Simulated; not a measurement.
# VCoC6N6: from a guess to a relaxed structure

Aim: relax a trial structure of VCoC6N6 and see where it ends.

Program: an electronic-structure code. Level of theory: DFT PBE, scalar-relativistic, plane waves, PAW. These are calculated values, not measurements.

## Step 1: The starting structure

It takes space group Fm-3m (No. 225, cubic). The conventional cell has a = 10.189 Å, b = 10.189 Å, c = 10.189 Å, α = 90.00°, β = 90.00°, γ = 90.00°. Around V (site symmetry m-3m) lie 6 N at 2.01 Å. Co (site symmetry m-3m) is surrounded by 6 C at 1.92 Å. C (site symmetry 4mm) has 1 N at 1.17 Å and 1 Co at 1.92 Å in its first shell of neighbours. N (site symmetry 4mm) has 1 C at 1.17 Å and 1 V at 2.01 Å in its first shell of neighbours.

As a file:

```cif
data_structure
_symmetry_space_group_name_H-M 'P 1'
_symmetry_Int_Tables_number 1
_cell_length_a 7.2047
_cell_length_b 7.2047
_cell_length_c 7.2047
_cell_angle_alpha 60.000
_cell_angle_beta 60.000
_cell_angle_gamma 60.000
_cell_volume 264.44
loop_
_atom_site_label
_atom_site_type_symbol
_atom_site_fract_x
_atom_site_fract_y
_atom_site_fract_z
_atom_site_occupancy
V1 V 0.50000 0.50000 0.50000 1
Co1 Co 0.00000 0.00000 0.00000 1
C1 C 0.81186 0.18814 0.18814 1
C2 C 0.18814 0.81186 0.18814 1
C3 C 0.18814 0.18814 0.81186 1
C4 C 0.18814 0.81186 0.81186 1
C5 C 0.81186 0.18814 0.81186 1
C6 C 0.81186 0.81186 0.18814 1
N1 N 0.69703 0.30297 0.30297 1
N2 N 0.30297 0.69703 0.30297 1
N3 N 0.30297 0.30297 0.69703 1
N4 N 0.30297 0.69703 0.69703 1
N5 N 0.69703 0.30297 0.69703 1
N6 N 0.69703 0.69703 0.30297 1
```

Recipe of the guess: cyanide-bridged rock-salt net of two metals, 0 guest cations a cell (Fm-3m, No. 225). Lengths come from tabulated atomic sizes and are only a guess.

## Step 2: The guess as it stands, on a coarse mesh

File input.yaml:

```yaml
crystal:
  lattice:
    - [0.0, 5.0945, 5.0945]
    - [5.0945, 0.0, 5.0945]
    - [5.0945, 5.0945, 0.0]
  atoms:
    - { symbol: V, position: [0.5, 0.5, 0.5], spin: 2.0 }
    - { symbol: Co, position: [0.0, 0.0, 0.0], spin: 3.0 }
    - { symbol: C, position: [0.81185592, 0.18814408, 0.18814408] }
    - { symbol: C, position: [0.18814408, 0.81185592, 0.18814408] }
    - { symbol: C, position: [0.18814408, 0.18814408, 0.81185592] }
    - { symbol: C, position: [0.18814408, 0.81185592, 0.81185592] }
    - { symbol: C, position: [0.81185592, 0.18814408, 0.81185592] }
    - { symbol: C, position: [0.81185592, 0.81185592, 0.18814408] }
    - { symbol: "N", position: [0.6970262, 0.3029738, 0.3029738] }
    - { symbol: "N", position: [0.3029738, 0.6970262, 0.3029738] }
    - { symbol: "N", position: [0.3029738, 0.3029738, 0.6970262] }
    - { symbol: "N", position: [0.3029738, 0.6970262, 0.6970262] }
    - { symbol: "N", position: [0.6970262, 0.3029738, 0.6970262] }
    - { symbol: "N", position: [0.6970262, 0.6970262, 0.3029738] }
basis:
  ecutwfc: 420
kpoints:
  mp_grid: { grid: [4, 4, 4] }
hamiltonian:
  xc: pbe
scf:
  occupations: { method: gaussian, width: 0.1 }
  lower_state_search: "off"
output:
  forces: true
  stress: true
  eigenvalues: true
  populations: true
magnetization:
  spin_polarized: true
```

Run with:

```console
dft run input.yaml --threads 1 --pin off --max-ram 2560MiB --backend cpu --events-out ev --progress --plain --runs-dir out
```

Output (excerpt; [...] marks lines left out):

```text
[...]
SCF converged after 20 iterations
Magnetization: 2.0000 μB (43.0000 up, 41.0000 down)
Absolute magnetization: 2.4321 μB (∫|ρ↑−ρ↓|, with the PAW one-centre terms)
Spin contamination: 0.0185 ħ² per cell (⟨S²⟩ above its minimum at these occupations)
[...]
Free energy (F): -11846.046051 eV
[...]
E sigma→0 (E₀):  -11846.014170 eV
Entropy (-TS):   -0.063761 eV (-4.554 meV/atom)
Fermi energy:    0.916453 eV
[...]
--- Forces (eV/Å), atoms counted from 1 ---
  atom   1  V      0.00000000    -0.00000000    -0.00000000
  atom   2  Co    -0.00000000     0.00000000     0.00000000
  atom   3  C     -0.37636348     0.00000000    -0.00000000
[...]
        0.000000      -1.516364       0.000000
        0.000000       0.000000      -1.516364
  P = ⅓ Tr σ = -1.5164 GPa (-15.164 kbar)
--- Band table (eV; the first three rows and the last of 16) ---
[...]
--- Löwdin populations: 14 sites ---
  site symbol       q [e]    m [muB]
     0      V     11.7914     1.7908
     1     Co     16.2158     0.0281
     2      C      3.9827     0.0735
     3      C      3.9827     0.0735
     4      C      3.9827     0.0735
     5      C      3.9827     0.0735
     6      C      3.9827     0.0735
     7      C      3.9827     0.0735
     8      N      5.2282    -0.0445
     9      N      5.2282    -0.0445
    10      N      5.2282    -0.0445
    11      N      5.2282    -0.0445
    12      N      5.2282    -0.0445
    13      N      5.2282    -0.0445
  spilling = 0.008658 (of n_electrons = 84.000000)
```

It took 20 s on 1 thread of Intel Xeon Platinum 8488C (Sapphire Rapids), shared host; peak memory 0.73 GiB.

Site by site:

```csv
atom,moment in the atom's sphere (μB),Löwdin electrons
V1,1.34,11.79
Co2,0.04,16.22
C3,0.02,3.98
C4,0.02,3.98
C5,0.02,3.98
C6,0.02,3.98
C7,0.02,3.98
C8,0.02,3.98
N9,-0.02,5.23
N10,-0.02,5.23
N11,-0.02,5.23
N12,-0.02,5.23
N13,-0.02,5.23
N14,-0.02,5.23
```

The Löwdin counts miss 0.73 of the 84 electrons, which the atomic orbitals do not span, so they are no charges.

From the probe: pressure -1.5 GPa, largest force 0.62 eV/Å, gap on this mesh none (metal). A guess like this is first relaxed loosely on the coarse mesh.

(Part 1 of 4 ends here.)
